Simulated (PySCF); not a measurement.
# CH₄BF₂OP: core binding energies at several levels of theory, part 4 of 4

PySCF 2.14.0. Atoms count from 0. Earlier steps stand in the parts before.

## Step 9: X-ray photoelectron lines: SCAN, X2C

What the job is given:

```
{"job": {"kind": "xps", "basis": "def2-TZVP"}, "charge": 0, "multiplicity": 1}
F     -2.534910    -0.518855     0.529642
C     -1.360275     0.033604     0.841384
F     -1.221719     1.139786     0.091027
O     -0.378877    -0.875966     0.598869
B      0.688171    -0.839308    -0.250440
P      1.189881     0.558153    -1.453666
H     -1.360070     0.320572     1.905941
H      1.306055    -1.876337    -0.298921
H      1.128319     1.702275    -0.614702
H      2.592641     0.335724    -1.366203
```

Level: delta-SCF UKS SCAN, def2-TZVP on the ionised atom, pcseg-1 elsewhere, spin-free X2C.

The log of the run:

```text
ground state, core basis on atom 0 (F), 125 functions
  cycle   1  E = -682.41092501  |g| = 8.32e-01
  cycle   2  E = -682.21447607  |g| = 1.39e+00
  cycle   3  E = -682.52429494  |g| = 9.33e-02
  cycle   4  E = -682.52551224  |g| = 6.31e-02
  cycle   5  E = -682.52628586  |g| = 1.52e-02
  cycle   6  E = -682.52632817  |g| = 4.39e-03
  cycle   7  E = -682.52633246  |g| = 1.54e-03
  cycle   8  E = -682.52633142  |g| = 7.52e-04
  cycle   9  E = -682.52633227  |g| = 1.10e-04
  E(ground) = -682.54982657 Eh
hole in F 1s of atom 0
  cycle   1  E = -656.13600525  |g| = 2.46e+00
  cycle   2  E = -654.49337593  |g| = 2.30e+00
  cycle   3  E = -656.29419099  |g| = 1.12e+00
  cycle   4  E = -656.93317400  |g| = 4.17e-01
  cycle   5  E = -656.95881535  |g| = 3.00e-01
  cycle   6  E = -656.98978743  |g| = 7.74e-02
  cycle   7  E = -656.99209438  |g| = 1.74e-02
  cycle   8  E = -656.99226980  |g| = 8.10e-03
  cycle   9  E = -656.99232163  |g| = 1.16e-03
  cycle  10  E = -656.99232258  |g| = 4.04e-04
  E(ion) = -657.02326386 Eh   <S^2> = 0.7564   hole on atom = 1.000   binding energy = 694.613 eV
ground state, core basis on atom 1 (C), 125 functions
  cycle   1  E = -682.49507843  |g| = 9.39e-02
  cycle   2  E = -682.49260791  |g| = 1.56e-01
  cycle   3  E = -682.49635421  |g| = 8.77e-03
  cycle   4  E = -682.49636676  |g| = 4.37e-03
  cycle   5  E = -682.49636959  |g| = 9.75e-04
  cycle   6  E = -682.49636988  |g| = 4.26e-04
  E(ground) = -682.51688000 Eh
hole in C 1s of atom 1
  cycle   1  E = -671.02088910  |g| = 1.47e+00
  cycle   2  E = -662.04977100  |g| = 3.68e+00
  cycle   3  E = -671.09896668  |g| = 9.28e-01
  cycle   4  E = -671.41215225  |g| = 6.04e-01
  cycle   5  E = -671.52739578  |g| = 1.58e-01
  cycle   6  E = -671.53457169  |g| = 9.05e-02
  cycle   7  E = -671.53760129  |g| = 2.49e-02
  cycle   8  E = -671.53781872  |g| = 7.50e-03
  cycle   9  E = -671.53785558  |g| = 3.72e-03
  cycle  10  E = -671.53786480  |g| = 1.86e-03
  cycle  11  E = -671.53786855  |g| = 1.04e-03
  cycle  12  E = -671.53786947  |g| = 5.94e-04
  cycle  13  E = -671.53786862  |g| = 1.84e-04
  E(ion) = -671.56055786 Eh   <S^2> = 0.7725   hole on atom = 1.000   binding energy = 298.137 eV
ground state, core basis on atom 3 (O), 125 functions
  cycle   1  E = -682.51339360  |g| = 5.58e-02
  cycle   2  E = -682.51182063  |g| = 1.08e-01
  cycle   3  E = -682.51393286  |g| = 7.75e-03
  cycle   4  E = -682.51394329  |g| = 2.59e-03
  cycle   5  E = -682.51394286  |g| = 7.75e-04
  cycle   6  E = -682.51394460  |g| = 3.07e-04
  E(ground) = -682.53297182 Eh
hole in O 1s of atom 3
  cycle   1  E = -661.84939782  |g| = 2.14e+00
  cycle   2  E = -660.79950241  |g| = 2.24e+00
  cycle   3  E = -662.34128702  |g| = 7.61e-01
  cycle   4  E = -662.54262254  |g| = 4.38e-01
  cycle   5  E = -662.64213265  |g| = 8.20e-02
  cycle   6  E = -662.64502258  |g| = 3.65e-02
  cycle   7  E = -662.64589858  |g| = 1.09e-02
  cycle   8  E = -662.64594574  |g| = 3.24e-03
  cycle   9  E = -662.64595124  |g| = 8.92e-04
  cycle  10  E = -662.64595334  |g| = 6.59e-04
  cycle  11  E = -662.64595349  |g| = 3.76e-04
  E(ion) = -662.66778404 Eh   <S^2> = 0.7612   hole on atom = 1.000   binding energy = 540.559 eV
ground state, core basis on atom 4 (B), 125 functions
  cycle   1  E = -682.48245379  |g| = 9.45e-02
  cycle   2  E = -682.47852426  |g| = 1.71e-01
  cycle   3  E = -682.48406923  |g| = 1.24e-02
  cycle   4  E = -682.48409874  |g| = 4.54e-03
  cycle   5  E = -682.48410537  |g| = 4.93e-04
  E(ground) = -682.50696007 Eh
hole in B 1s of atom 4
  cycle   1  E = -674.82320805  |g| = 1.14e+00
  cycle   2  E = -673.34404582  |g| = 1.68e+00
  cycle   3  E = -674.96886291  |g| = 6.02e-01
  cycle   4  E = -675.16583605  |g| = 3.60e-01
  cycle   5  E = -675.21519468  |g| = 1.65e-01
  cycle   6  E = -675.22538435  |g| = 3.46e-02
  cycle   7  E = -675.22624776  |g| = 1.10e-02
  cycle   8  E = -675.22637083  |g| = 4.53e-03
  cycle   9  E = -675.22640621  |g| = 3.36e-03
  cycle  10  E = -675.22642540  |g| = 2.24e-03
  cycle  11  E = -675.22643659  |g| = 1.19e-03
  cycle  12  E = -675.22644050  |g| = 5.87e-04
  cycle  13  E = -675.22643995  |g| = 3.05e-04
  E(ion) = -675.25079424 Eh   <S^2> = 0.8108   hole on atom = 1.000   binding energy = 197.450 eV
ground state, core basis on atom 5 (P), 127 functions
  cycle   1  E = -682.50447748  |g| = 3.63e-02
  cycle   2  E = -682.50417207  |g| = 4.70e-02
  cycle   3  E = -682.50490770  |g| = 5.91e-03
  cycle   4  E = -682.50491341  |g| = 2.92e-03
  cycle   5  E = -682.50491584  |g| = 3.92e-04
  E(ground) = -682.49698011 Eh
hole in P 1s of atom 5
  cycle   1  E = -602.32817873  |g| = 3.19e+00
  cycle   2  E = -602.55025761  |g| = 1.68e+00
  cycle   3  E = -603.01652372  |g| = 7.61e-01
  cycle   4  E = -603.30288847  |g| = 3.06e-01
  cycle   5  E = -603.33119585  |g| = 1.49e-01
  cycle   6  E = -603.34017691  |g| = 2.75e-02
  cycle   7  E = -603.34053287  |g| = 8.45e-03
  cycle   8  E = -603.34056146  |g| = 3.25e-03
  cycle   9  E = -603.34056659  |g| = 6.79e-04
  cycle  10  E = -603.34056738  |g| = 5.02e-04
  cycle  11  E = -603.34056748  |g| = 1.46e-04
  E(ion) = -603.33383147 Eh   <S^2> = 0.7518   hole on atom = 1.000   binding energy = 2154.139 eV
hole in P 2p of atom 5
  cycle   1  E = -677.07872171  |g| = 1.32e+00
  cycle   2  E = -677.00742181  |g| = 1.05e+00
  cycle   3  E = -677.37769656  |g| = 3.95e-01
  cycle   4  E = -677.44306557  |g| = 1.73e-01
  cycle   5  E = -677.45300083  |g| = 5.14e-02
  cycle   6  E = -677.45417329  |g| = 1.47e-02
  cycle   7  E = -677.45425533  |g| = 4.76e-03
  cycle   8  E = -677.45426387  |g| = 2.46e-03
  cycle   9  E = -677.45426655  |g| = 6.00e-04
  cycle  10  E = -677.45426706  |g| = 4.69e-04
  E(ion) = -677.45781933 Eh   <S^2> = 0.7532   hole on atom = 1.002   binding energy = 137.123 eV
  2p3/2 = 136.902 eV   2p1/2 = 137.776 eV
```

It took 43 s on 1 thread of Arm Neoverse N1, shared host; peak memory 0.55 GiB.

Binding energies by hole, beside the orbital energy of the ground state; the difference holds orbital relaxation and, for a density functional, its self-interaction error:

| hole | stands for | environment | ΔSCF (eV; 2p as the shell's mean) | −ε (eV) | ⟨S²⟩ |
| --- | --- | --- | --- | --- | --- |
| F1s on F0 | F0, F2 | fluorine of a CF2 group | 694.61 | 667.8 | 0.756 |
| C1s on C1 | C1 | sp3 CH bonded to 2 F and O | 298.14 | 279.9 | 0.773 |
| O1s on O3 | O3 | oxygen bonded to C, B | 540.56 | 518.3 | 0.761 |
| B1s on B4 | B4 | boron bonded to O, P, H | 197.45 | 181.5 | 0.811 |
| P1s on P5 | P5 | phosphorus bonded to B, 2 H | 2154.14 | 2093.8 | 0.752 |
| P2p on P5 | P5 | phosphorus bonded to B, 2 H | 137.19 | 125.8 | 0.753 |

Each hole run stands for the others of its class of like atoms.

With the spin-orbit splitting: P5 2p3/2 136.90, 2p1/2 137.78 eV. The table gives each 2p level as the mean over the whole 2p shell (two parts 2p3/2, one part 2p1/2), which differs a little from the single hole in the log.

## Step 10: Core holes by ΔSCF: SCAN, non-relativistic

Settings changed since step 9:

```diff
@@ -1,2 +1,2 @@
-{"job": {"kind": "xps", "basis": "def2-TZVP"}, "charge": 0, "multiplicity": 1}
+{"job": {"kind": "xps", "x2c": false}, "charge": 0, "multiplicity": 1}
 F     -2.534910    -0.518855     0.529642
```

With the program's defaults for keys left out, this is: delta-SCF UKS SCAN, pcX-2 on the ionised atom, pcseg-1 elsewhere, non-relativistic.

The log of the run:

```text
ground state, core basis on atom 0 (F), 139 functions
  cycle   1  E = -681.43792386  |g| = 8.30e-01
  cycle   2  E = -681.24556577  |g| = 1.38e+00
  cycle   3  E = -681.54885018  |g| = 9.37e-02
  cycle   4  E = -681.54987885  |g| = 6.89e-02
  cycle   5  E = -681.55080022  |g| = 1.57e-02
  cycle   6  E = -681.55084480  |g| = 4.87e-03
  cycle   7  E = -681.55084988  |g| = 1.67e-03
  cycle   8  E = -681.55084777  |g| = 7.78e-04
  cycle   9  E = -681.55084900  |g| = 1.09e-04
  E(ground) = -681.57497455 Eh
hole in F 1s of atom 0
  cycle   1  E = -655.18582136  |g| = 2.57e+00
  cycle   2  E = -653.50519391  |g| = 2.56e+00
  cycle   3  E = -655.44575968  |g| = 1.06e+00
  cycle   4  E = -656.01428520  |g| = 3.98e-01
  cycle   5  E = -656.03518269  |g| = 2.94e-01
  cycle   6  E = -656.06469461  |g| = 7.22e-02
  cycle   7  E = -656.06667510  |g| = 1.50e-02
  cycle   8  E = -656.06680539  |g| = 7.06e-03
  cycle   9  E = -656.06684287  |g| = 1.23e-03
  cycle  10  E = -656.06684327  |g| = 3.79e-04
  E(ion) = -656.09818008 Eh   <S^2> = 0.7570   hole on atom = 1.000   binding energy = 693.259 eV
ground state, core basis on atom 1 (C), 139 functions
  cycle   1  E = -681.51943575  |g| = 9.76e-02
  cycle   2  E = -681.51708925  |g| = 1.51e-01
  cycle   3  E = -681.52061341  |g| = 1.23e-02
  cycle   4  E = -681.52062746  |g| = 8.83e-03
  cycle   5  E = -681.52063883  |g| = 1.31e-03
  cycle   6  E = -681.52064248  |g| = 5.17e-04
  cycle   7  E = -681.52064176  |g| = 9.33e-05
  E(ground) = -681.54121817 Eh
hole in C 1s of atom 1
  cycle   1  E = -670.04461730  |g| = 1.49e+00
  cycle   2  E = -660.85921322  |g| = 3.94e+00
  cycle   3  E = -670.19639364  |g| = 8.77e-01
  cycle   4  E = -670.45760152  |g| = 5.99e-01
  cycle   5  E = -670.56461420  |g| = 1.63e-01
  cycle   6  E = -670.57371706  |g| = 7.64e-02
  cycle   7  E = -670.57580919  |g| = 2.59e-02
  cycle   8  E = -670.57603688  |g| = 7.66e-03
  cycle   9  E = -670.57607401  |g| = 3.40e-03
  cycle  10  E = -670.57608253  |g| = 1.96e-03
  cycle  11  E = -670.57608579  |g| = 1.04e-03
  cycle  12  E = -670.57608505  |g| = 5.54e-04
  cycle  13  E = -670.57608548  |g| = 2.32e-04
  E(ion) = -670.59913800 Eh   <S^2> = 0.7742   hole on atom = 1.000   binding energy = 297.749 eV
ground state, core basis on atom 3 (O), 139 functions
  cycle   1  E = -681.53871098  |g| = 6.86e-02
  cycle   2  E = -681.53743672  |g| = 9.81e-02
  cycle   3  E = -681.53905934  |g| = 2.25e-02
  cycle   4  E = -681.53914217  |g| = 3.89e-03
  cycle   5  E = -681.53914838  |g| = 1.32e-03
  cycle   6  E = -681.53914675  |g| = 2.79e-04
  E(ground) = -681.55821475 Eh
hole in O 1s of atom 3
  cycle   1  E = -660.88883322  |g| = 2.22e+00
  cycle   2  E = -659.80208533  |g| = 2.46e+00
  cycle   3  E = -661.44505955  |g| = 7.10e-01
  cycle   4  E = -661.56453600  |g| = 5.00e-01
  cycle   5  E = -661.70402475  |g| = 8.27e-02
  cycle   6  E = -661.70653419  |g| = 5.60e-02
  cycle   7  E = -661.70854937  |g| = 1.06e-02
  cycle   8  E = -661.70859184  |g| = 3.05e-03
  cycle   9  E = -661.70859618  |g| = 9.89e-04
  cycle  10  E = -661.70859822  |g| = 7.17e-04
  cycle  11  E = -661.70859707  |g| = 3.88e-04
  E(ion) = -661.73016422 Eh   <S^2> = 0.7619   hole on atom = 1.000   binding energy = 539.549 eV
ground state, core basis on atom 4 (B), 139 functions
  cycle   1  E = -681.50342632  |g| = 1.06e-01
  cycle   2  E = -681.49881218  |g| = 1.86e-01
  cycle   3  E = -681.50526010  |g| = 1.48e-02
  cycle   4  E = -681.50528061  |g| = 1.07e-02
  cycle   5  E = -681.50530929  |g| = 8.79e-04
  cycle   6  E = -681.50530927  |g| = 2.69e-04
  E(ground) = -681.52891467 Eh
hole in B 1s of atom 4
  cycle   1  E = -673.84472876  |g| = 1.17e+00
  cycle   2  E = -672.25910170  |g| = 1.87e+00
  cycle   3  E = -674.05484563  |g| = 5.44e-01
  cycle   4  E = -674.13651038  |g| = 4.78e-01
  cycle   5  E = -674.25669070  |g| = 1.17e-01
  cycle   6  E = -674.26076544  |g| = 4.86e-02
  cycle   7  E = -674.26217739  |g| = 1.48e-02
  cycle   8  E = -674.26236163  |g| = 6.12e-03
  cycle   9  E = -674.26239660  |g| = 3.69e-03
  cycle  10  E = -674.26241435  |g| = 2.60e-03
  cycle  11  E = -674.26242554  |g| = 1.38e-03
  cycle  12  E = -674.26242653  |g| = 6.80e-04
  cycle  13  E = -674.26242786  |g| = 3.30e-04
  E(ion) = -674.28664061 Eh   <S^2> = 0.8290   hole on atom = 1.000   binding energy = 197.072 eV
ground state, core basis on atom 5 (P), 150 functions
  cycle   1  E = -681.54019623  |g| = 4.54e-02
  cycle   2  E = -681.54004259  |g| = 4.41e-02
  cycle   3  E = -681.54044826  |g| = 9.51e-03
  cycle   4  E = -681.54046578  |g| = 5.77e-03
  cycle   5  E = -681.54047560  |g| = 1.11e-03
  cycle   6  E = -681.54047430  |g| = 3.38e-04
  E(ground) = -681.53273707 Eh
hole in P 1s of atom 5
  cycle   1  E = -601.60796829  |g| = 4.68e+00
  cycle   2  E = -601.88529199  |g| = 2.10e+00
  cycle   3  E = -602.31367894  |g| = 8.99e-01
  cycle   4  E = -602.65016470  |g| = 4.62e-01
  cycle   5  E = -602.72444995  |g| = 2.07e-01
  cycle   6  E = -602.74101920  |g| = 4.33e-02
  cycle   7  E = -602.74175525  |g| = 1.83e-02
  cycle   8  E = -602.74191255  |g| = 4.46e-03
  cycle   9  E = -602.74192066  |g| = 1.78e-03
  cycle  10  E = -602.74192198  |g| = 5.97e-04
  cycle  11  E = -602.74192228  |g| = 1.64e-04
  E(ion) = -602.73402668 Eh   <S^2> = 0.7519   hole on atom = 1.000   binding energy = 2144.222 eV
hole in P 2p of atom 5
  cycle   1  E = -676.11921824  |g| = 1.38e+00
  cycle   2  E = -676.05468403  |g| = 1.15e+00
  cycle   3  E = -676.44081729  |g| = 3.62e-01
  cycle   4  E = -676.48797454  |g| = 1.95e-01
  cycle   5  E = -676.50041927  |g| = 5.83e-02
  cycle   6  E = -676.50186861  |g| = 1.82e-02
  cycle   7  E = -676.50197513  |g| = 7.31e-03
  cycle   8  E = -676.50199548  |g| = 2.58e-03
  cycle   9  E = -676.50199885  |g| = 6.94e-04
  cycle  10  E = -676.50200000  |g| = 4.71e-04
  E(ion) = -676.50457330 Eh   <S^2> = 0.7534   hole on atom = 1.002   binding energy = 136.823 eV
  2p3/2 = 136.598 eV   2p1/2 = 137.478 eV
```

Run time: 45 s. Hardware: 1 thread of Arm Neoverse N1, shared host; peak memory 0.55 GiB.

Binding energies by hole, beside the orbital energy of the ground state; the difference holds orbital relaxation and, for a density functional, its self-interaction error:

```csv
hole,stands for,environment,ΔSCF (eV; 2p as the shell's mean),−ε (eV),⟨S²⟩
F1s on F0,"F0, F2",fluorine of a CF2 group,693.26,667.1,0.757
C1s on C1,C1,sp3 CH bonded to 2 F and O,297.75,279.9,0.774
O1s on O3,O3,"oxygen bonded to C, B",539.55,518.0,0.762
B1s on B4,B4,"boron bonded to O, P, H",197.07,181.5,0.829
P1s on P5,P5,"phosphorus bonded to B, 2 H",2144.22,2087.1,0.752
P2p on P5,P5,"phosphorus bonded to B, 2 H",136.89,125.7,0.753
```

Each hole run stands for the others of its class of like atoms.

With the spin-orbit splitting: P5 2p3/2 136.60, 2p1/2 137.48 eV. The table gives each 2p level as the mean over the whole 2p shell (two parts 2p3/2, one part 2p1/2), which differs a little from the single hole in the log.

## Step 11: What came out

The summary covers parts 1 to 4.

| quantity | value |
| --- | --- |
| point group | C1 |
| rotational constants (main isotopes) | 6.12, 1.66, 1.41 GHz |
| F1s binding energies, SCAN/pcX-2 | F0 693.90 eV |
| C1s binding energies, SCAN/pcX-2 | C1 297.84 eV |
| O1s binding energies, SCAN/pcX-2 | O3 539.93 eV |
| B1s binding energies, SCAN/pcX-2 | B4 197.12 eV |
| P1s binding energies, SCAN/pcX-2 | P5 2150.07 eV |
| P2p binding energies, SCAN/pcX-2 | P5 136.84 eV |
| F1s binding energies, B3LYP/pcX-2 | F0 693.60 eV |
| C1s binding energies, B3LYP/pcX-2 | C1 297.94 eV |
| O1s binding energies, B3LYP/pcX-2 | O3 539.69 eV |
| B1s binding energies, B3LYP/pcX-2 | B4 197.44 eV |
| P1s binding energies, B3LYP/pcX-2 | P5 2148.34 eV |
| P2p binding energies, B3LYP/pcX-2 | P5 136.66 eV |
| F1s binding energies, PBE0/pcX-2 | F0 693.02 eV |
| C1s binding energies, PBE0/pcX-2 | C1 297.35 eV |
| O1s binding energies, PBE0/pcX-2 | O3 539.25 eV |
| B1s binding energies, PBE0/pcX-2 | B4 196.83 eV |
| P1s binding energies, PBE0/pcX-2 | P5 2147.61 eV |
| P2p binding energies, PBE0/pcX-2 | P5 136.40 eV |
| F1s binding energies, PBE/pcX-2 | F0 692.67 eV |
| C1s binding energies, PBE/pcX-2 | C1 296.57 eV |
| O1s binding energies, PBE/pcX-2 | O3 538.86 eV |
| B1s binding energies, PBE/pcX-2 | B4 196.21 eV |
| P1s binding energies, PBE/pcX-2 | P5 2146.34 eV |
| P2p binding energies, PBE/pcX-2 | P5 136.02 eV |
| F1s binding energies, HF/pcX-2 | F0 693.22 eV |
| C1s binding energies, HF/pcX-2 | C1 298.52 eV |
| O1s binding energies, HF/pcX-2 | O3 539.42 eV |
| B1s binding energies, HF/pcX-2 | B4 197.63 eV |
| P1s binding energies, HF/pcX-2 | P5 2151.01 eV |
| P2p binding energies, HF/pcX-2 | P5 136.29 eV |
| F1s binding energies, SCAN/pcX-1 | F0 694.06 eV |
| C1s binding energies, SCAN/pcX-1 | C1 297.86 eV |
| O1s binding energies, SCAN/pcX-1 | O3 540.06 eV |
| B1s binding energies, SCAN/pcX-1 | B4 197.12 eV |
| P1s binding energies, SCAN/pcX-1 | P5 2150.11 eV |
| P2p binding energies, SCAN/pcX-1 | P5 136.98 eV |
| F1s binding energies, SCAN/def2-TZVP | F0 694.61 eV |
| C1s binding energies, SCAN/def2-TZVP | C1 298.14 eV |
| O1s binding energies, SCAN/def2-TZVP | O3 540.56 eV |
| B1s binding energies, SCAN/def2-TZVP | B4 197.45 eV |
| P1s binding energies, SCAN/def2-TZVP | P5 2154.14 eV |
| P2p binding energies, SCAN/def2-TZVP | P5 137.19 eV |
| F1s binding energies, SCAN/pcX-2, non-relativistic | F0 693.26 eV |
| C1s binding energies, SCAN/pcX-2, non-relativistic | C1 297.75 eV |
| O1s binding energies, SCAN/pcX-2, non-relativistic | O3 539.55 eV |
| B1s binding energies, SCAN/pcX-2, non-relativistic | B4 197.07 eV |
| P1s binding energies, SCAN/pcX-2, non-relativistic | P5 2144.22 eV |
| P2p binding energies, SCAN/pcX-2, non-relativistic | P5 136.89 eV |

**Reading.** The start of the PBE0/def2-SVP relaxation was shaken at random by about 0.01 Å, so part of the energy gained, and of the first lengths quoted, undoes that. Over 6 steps the energy fell by 0.121 eV; of the close pairs, O3–B4 changed most, 1.322 to 1.364 Å. No frequency check was run at this level, so the end point may be a saddle.
